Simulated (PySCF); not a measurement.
# C2H3IO (SMILES IC1CO1) at 6 levels

We compute a comparison of 6 runs (HF/STO-3G, HF/def2-SVP, PBE/3-21G, PBE0/def2-SVP, TPSSh/6-311G**, MP2/STO-3G) of C2H3IO. Input form: a Python script.

The calculation is run with PySCF 2.14.0.

### 1 Starting point

C2H3IO: 7 atoms, total charge 0, spin state singlet. As SMILES, `IC1CO1`. Geometry: relaxed at PBE0-D4/def2-TZVP.

Bond lengths: I1–C2 2.125 Å, C2–C3 1.453 Å, C2–O4 1.384 Å, C3–O4 1.430 Å, C2–H5 1.085 Å, C3–H6 1.085 Å, C3–H7 1.086 Å. Some angles: I1–C2–C3 120.5°, I1–C2–O4 117.8°, C3–C2–O4 60.5°, C2–C3–O4 57.4°, C2–O4–C3 62.2°, I1–C2–H5 110.1°, C3–C2–H5 122.6°, O4–C2–H5 117.0°, C2–C3–H6 118.8°, C2–C3–H7 119.8°.

### 2 Energy and gradient at HF/STO-3G (run 1)

Input file calc.py:

```python
# IC1CO1
from pyscf import gto, scf

mol = gto.M(
    atom=[
    ('I', (-2.407300, -0.141200, 0.116000)),
    ('C', (-0.387200, 0.058400, -0.513200)),
    ('C', (0.694300, 0.026400, 0.456900)),
    ('O', (0.426900, -1.057900, -0.436200)),
    ('H', (-0.336700, 0.642400, -1.425800)),
    ('H', (0.457300, -0.166300, 1.498400)),
    ('H', (1.613700, 0.570100, 0.258200)),
],
    verbose=3,
    charge=0,
    max_memory=1860,
    basis='sto-3g',
)

mf = scf.RHF(mol)
mf.conv_tol = 1e-10
mf.kernel()
if not mf.converged:
    mf = mf.newton().run(mf.mo_coeff, mf.mo_occ)

etot = mf.e_tot
print('E(%s) = %.9f' % ('HF', etot))
grad = mf.nuc_grad_method().kernel()
mf.analyze()
```

On the command line:

```bash
OMP_NUM_THREADS=1 python calc.py
```

Log:

```text
converged SCF energy = -7001.04249083052
E(HF) = -7001.042490831
--------------- RHF gradients ---------------
         x                y                z
0 I    -0.0002918159    -0.0016845754     0.0008532997
1 C     0.0593756975    -0.0224066577     0.0165281145
2 C    -0.0254032826     0.0024865120    -0.0137616604
3 O    -0.0241952207     0.0337703005     0.0008205461
4 H    -0.0065663486    -0.0056037877     0.0024174485
5 H    -0.0024349754    -0.0036085021    -0.0030863649
6 H    -0.0004840545    -0.0029532896    -0.0037713835
----------------------------------------------
**** MO energy ****
MO #1   energy= -1164.43004199904  occ= 2
MO #2   energy= -177.170051987366  occ= 2
MO #3   energy= -168.452488199104  occ= 2
MO #4   energy= -168.451672829339  occ= 2
MO #5   energy= -168.451666905079  occ= 2
MO #6   energy= -35.6163273727823  occ= 2
MO #7   energy= -32.5540952914401  occ= 2
MO #8   energy= -32.5499991547664  occ= 2
MO #9   energy= -32.5499851439116  occ= 2
MO #10  energy= -23.3705013138962  occ= 2
MO #11  energy= -23.3693993435814  occ= 2
MO #12  energy= -23.3693784036465  occ= 2
MO #13  energy= -23.3658192977327  occ= 2
MO #14  energy= -23.3658192841947  occ= 2
MO #15  energy= -20.3302167768124  occ= 2
MO #16  energy= -11.1361918985264  occ= 2
MO #17  energy= -11.1205240817576  occ= 2
MO #18  energy= -6.55927079559381  occ= 2
MO #19  energy= -5.1702434524064   occ= 2
MO #20  energy= -5.15449669770215  occ= 2
MO #21  energy= -5.15444975179284  occ= 2
MO #22  energy= -1.97611120656067  occ= 2
MO #23  energy= -1.97035653985523  occ= 2
MO #24  energy= -1.97031444580471  occ= 2
MO #25  energy= -1.95636095651491  occ= 2
MO #26  energy= -1.95635859794289  occ= 2
MO #27  energy= -1.40472038820145  occ= 2
MO #28  energy= -0.908920161867441 occ= 2
MO #29  energy= -0.847490846433971 occ= 2
MO #30  energy= -0.710074432476663 occ= 2
MO #31  energy= -0.648880625217777 occ= 2
MO #32  energy= -0.585134355743461 occ= 2
MO #33  energy= -0.514000077692505 occ= 2
MO #34  energy= -0.448494024860656 occ= 2
MO #35  energy= -0.422528377745182 occ= 2
MO #36  energy= -0.351180226110875 occ= 2
MO #37  energy= -0.284396604458674 occ= 2
MO #38  energy= -0.279394263150934 occ= 2
MO #39  energy= 0.28472710054171   occ= 0
MO #40  energy= 0.439603709760138  occ= 0
MO #41  energy= 0.580565429559895  occ= 0
MO #42  energy= 0.623898367936603  occ= 0
MO #43  energy= 0.657129948058486  occ= 0
MO #44  energy= 0.76782135082417   occ= 0
MO #45  energy= 0.796178817005343  occ= 0
 ** Mulliken atomic charges  **
charge of    0I =      0.01444
charge of    1C =     -0.02044
charge of    2C =     -0.00241
charge of    3O =     -0.14804
charge of    4H =      0.05310
charge of    5H =      0.05271
charge of    6H =      0.05064
Dipole moment(X, Y, Z, Debye):  1.31779,  1.40404,  0.07342
```

Run time: 6.3 s. Hardware: 1 thread of Intel Xeon at 2.70GHz, shared host; peak memory 0.12 GiB.

### 3 Energy and gradient at HF/def2-SVP (core potential) (run 2)

Input file calc.py:

```python
# IC1CO1
import pyscf.grad
from pyscf import gto

mol = gto.Mole()
mol.atom = '''
I     -2.407300    -0.141200     0.116000
C     -0.387200     0.058400    -0.513200
C      0.694300     0.026400     0.456900
O      0.426900    -1.057900    -0.436200
H     -0.336700     0.642400    -1.425800
H      0.457300    -0.166300     1.498400
H      1.613700     0.570100     0.258200
'''
mol.spin = 0
mol.verbose = 4
mol.ecp = {'I': 'def2-svp'}
mol.charge = 0
mol.basis = 'def2-svp'
mol.max_memory = 1860
mol.build()

hf = mol.RHF()
hf.conv_tol = 1e-10
hf.kernel()
if not hf.converged:
    hf = hf.newton().run(hf.mo_coeff, hf.mo_occ)

etot = hf.e_tot
print('E(%s) = %.9f' % ('HF', etot))
grad = hf.Gradients().kernel()
hf.analyze()
```

On the command line:

```bash
OMP_NUM_THREADS=1 python calc.py
```

Log:

```text
PySCF version 2.14.0

[... 83 lines left out ...]
Total Energy =                        -448.812638093908959
[... 12 lines left out ...]
MO #6   energy= -5.5807786207994   occ= 2
[... 10 lines left out ...]
MO #17  energy= -0.725038256751962 occ= 2
[... 10 lines left out ...]
MO #28  energy= 0.248321243973099  occ= 0
[... 10 lines left out ...]
MO #39  energy= 0.637329196660487  occ= 0
[... 10 lines left out ...]
MO #50  energy= 1.00066694325449   occ= 0
[... 10 lines left out ...]
MO #61  energy= 1.95671500410746   occ= 0
[... 10 lines left out ...]
MO #72  energy= 3.02527066444141   occ= 0
[... 10 lines left out ...]
MO #83  energy= 56.4493946880623   occ= 0
[... 93 lines left out ...]
Dipole moment(X, Y, Z, Debye):  1.11458,  2.08347,  0.52756
```

Wall time 15 s (1 thread of Intel Xeon at 2.70GHz, shared host); peak memory 0.16 GiB.

Run 3 isn't shown in full; the table further down has it.

### 4 Energy and gradient at PBE0/def2-SVP (core potential) (run 4)

Input file input.py:

```python
from pyscf import gto, dft

mol = gto.M(
    atom=[
    ('I', (-2.407300, -0.141200, 0.116000)),
    ('C', (-0.387200, 0.058400, -0.513200)),
    ('C', (0.694300, 0.026400, 0.456900)),
    ('O', (0.426900, -1.057900, -0.436200)),
    ('H', (-0.336700, 0.642400, -1.425800)),
    ('H', (0.457300, -0.166300, 1.498400)),
    ('H', (1.613700, 0.570100, 0.258200)),
],
    verbose=4,
    basis='def2-svp',
    spin=0,
    max_memory=1860,
    ecp={'I': 'def2-svp'},
)

myscf = dft.RKS(mol, xc='pbe0')
myscf.conv_tol = 1e-10
myscf.grids.level = 5
myscf.kernel()
if not myscf.converged:
    myscf = myscf.newton().run(myscf.mo_coeff, myscf.mo_occ)

e_final = myscf.e_tot
print('E(%s) = %.9f' % ('PBE0', e_final))
grad = myscf.nuc_grad_method().kernel()
dip = myscf.dip_moment()
pop, q = myscf.mulliken_pop()
```

On the command line:

```bash
OMP_NUM_THREADS=1 python input.py
```

Log:

```text
PySCF version 2.14.0

[... 82 lines left out ...]
converged SCF energy = -450.611615736317
[... 15 lines left out ...]
Dipole moment(X, Y, Z, Debye):  1.15899,  1.67521,  0.37341
[... 91 lines left out ...]
charge of    6H =      0.07245
```

Wall time 55 s (1 thread of Intel Xeon at 2.70GHz, shared host); peak memory 0.81 GiB.

Run 5 isn't shown in full; the table further down has it.

### 5 Energy and gradient at MP2/STO-3G (run 6)

Input file geometry.xyz:

```xyz
7

I     -2.407300    -0.141200     0.116000
C     -0.387200     0.058400    -0.513200
C      0.694300     0.026400     0.456900
O      0.426900    -1.057900    -0.436200
H     -0.336700     0.642400    -1.425800
H      0.457300    -0.166300     1.498400
H      1.613700     0.570100     0.258200
```

Input file calc.py:

```python
from pyscf import gto, scf, mp

system = gto.M(
    atom='geometry.xyz',
    max_memory=1860,
    verbose=3,
    basis='sto-3g',
)

calc0 = scf.RHF(system)
calc0.conv_tol = 1e-10
calc0.kernel()
if not calc0.converged:
    calc0 = calc0.newton().run(calc0.mo_coeff, calc0.mo_occ)

pt = mp.MP2(calc0, frozen=21).run()
e_tot = pt.e_tot
print('E(%s) = %.9f' % ('MP2', e_tot))
grad = pt.nuc_grad_method().kernel()
dip = calc0.dip_moment()
pop, q = calc0.mulliken_pop()
```

On the command line:

```bash
OMP_NUM_THREADS=1 python calc.py
```

Log:

```text
converged SCF energy = -7001.04249083052
E(RMP2) = -7001.20123795324  E_corr = -0.158747122719704
E(SCS-RMP2) = -7001.21164578898  E_corr = -0.169154958453455
E(MP2) = -7001.201237953
--------------- RMP2 gradients ---------------
         x                y                z
0 I     0.0133920105    -0.0015560081    -0.0032655786
1 C     0.0740816804    -0.0342137854     0.0194584262
2 C    -0.0339732939    -0.0165390793    -0.0327347366
3 O    -0.0348746832     0.0784340885     0.0204427705
4 H    -0.0061974872    -0.0143516520     0.0156310206
5 H     0.0011006063    -0.0014946284    -0.0178765248
6 H    -0.0135288328    -0.0102789352    -0.0016553774
----------------------------------------------
Dipole moment(X, Y, Z, Debye):  1.31779,  1.40404,  0.07342
 ** Mulliken pop  **
pop of  0 I 1s            2.00000
pop of  0 I 2s            1.99995
pop of  0 I 3s            1.99975
pop of  0 I 4s            2.00057
pop of  0 I 5s            1.92312
pop of  0 I 2px           2.00006
pop of  0 I 2py           2.00000
pop of  0 I 2pz           2.00001
pop of  0 I 3px           1.99875
pop of  0 I 3py           1.99996
pop of  0 I 3pz           1.99987
pop of  0 I 4px           1.99807
pop of  0 I 4py           1.99996
pop of  0 I 4pz           1.99981
pop of  0 I 5px           1.16401
pop of  0 I 5py           1.98026
pop of  0 I 5pz           1.91337
pop of  0 I 3dxy          1.99999
pop of  0 I 3dyz          2.00000
pop of  0 I 3dz^2         1.99999
pop of  0 I 3dxz          1.99998
pop of  0 I 3dx2-y2       1.99994
pop of  0 I 4dxy          1.99983
pop of  0 I 4dyz          1.99998
pop of  0 I 4dz^2         1.99964
pop of  0 I 4dxz          1.99937
pop of  0 I 4dx2-y2       1.99855
pop of  1 C 1s            1.99277
pop of  1 C 2s            1.20855
pop of  1 C 2px           0.88024
pop of  1 C 2py           0.94399
pop of  1 C 2pz           1.02531
pop of  2 C 1s            1.99240
pop of  2 C 2s            1.16007
pop of  2 C 2px           1.00388
pop of  2 C 2py           0.94807
pop of  2 C 2pz           0.93788
pop of  3 O 1s            1.99823
pop of  3 O 2s            1.88801
pop of  3 O 2px           1.45551
pop of  3 O 2py           1.32913
pop of  3 O 2pz           1.53164
pop of  4 H 1s            0.90528
pop of  5 H 1s            0.91072
pop of  6 H 1s            0.91351
 ** Mulliken atomic charges  **
charge of    0I =      0.02519
charge of    1C =     -0.05086
charge of    2C =     -0.04230
charge of    3O =     -0.20252
charge of    4H =      0.09472
charge of    5H =      0.08928
charge of    6H =      0.08649
```

Run time: 8.1 s. Hardware: 1 thread of Intel Xeon at 2.70GHz, shared host; peak memory 0.2 GiB.

### 6 Overview of the runs

| run | level | core potential | integration grid | energy (Eh) | dipole moment (D) of the reference | HOMO energy (eV) | LUMO energy (eV) | wall time |
| --- | --- | --- | --- | --- | --- | --- | --- | --- |
| 1 | HF/STO-3G | – | – | -7001.042491 | 1.93 | -7.60 | 7.75 | 6.3 s |
| 2 | HF/def2-SVP (core potential) | def2-svp | – | -448.812638 | 2.42 | -9.99 | 2.85 | 15 s |
| 3 | PBE/3-21G | – | 5 | -7041.550232 | 2.20 | -5.97 | -1.38 | 32 s |
| 4 | PBE0/def2-SVP (core potential) | def2-svp | 5 | -450.611616 | 2.07 | -7.35 | -0.74 | 55 s |
| 5 | TPSSh/6-311G** | – | 5 | -7072.411278 | 2.21 | -6.82 | -1.36 | 1.9 min |
| 6 | MP2/STO-3G | – | – | -7001.201238 | 1.93 | -7.60 | 7.75 | 8.1 s |

### 7 Summary of results

```
                                           quantity           value
                                run 6: total energy  -7001.20124 Eh
        run 6: dipole moment (Hartree–Fock density)          1.93 D
         run 6: HOMO energy (Hartree–Fock orbitals)        -7.60 eV
         run 6: LUMO energy (Hartree–Fock orbitals)         7.75 eV
       run 6: HOMO–LUMO gap (Hartree–Fock orbitals)        15.35 eV
run 6: correlation energy (21 core orbitals frozen)      -158.7 mEh
                    run 6: largest force on an atom      4.537 eV/Å
```

What this shows: Over runs 1, 2, 3, 4, 5 the dipole moment (its size) runs from 1.93 D (HF/STO-3G) to 2.42 D (HF/def2-SVP). The two ends differ in basis and core potential. Over runs 1, 2, 3, 4, 5 the HOMO–LUMO gap runs from 4.59 eV (PBE/3-21G) to 15.35 eV (HF/STO-3G). The two ends differ in method and basis. Totals of different functionals can't be ranked against each other. Some runs of one species differ in core potentials or relativity; totals across that change don't compare. In runs 1, 6 the basis is minimal, so the values are rough. In runs 1, 3, 5, 6 relativity is left out where basis or elements ask for it. All runs together took 3.8 min, the longest 1.9 min.
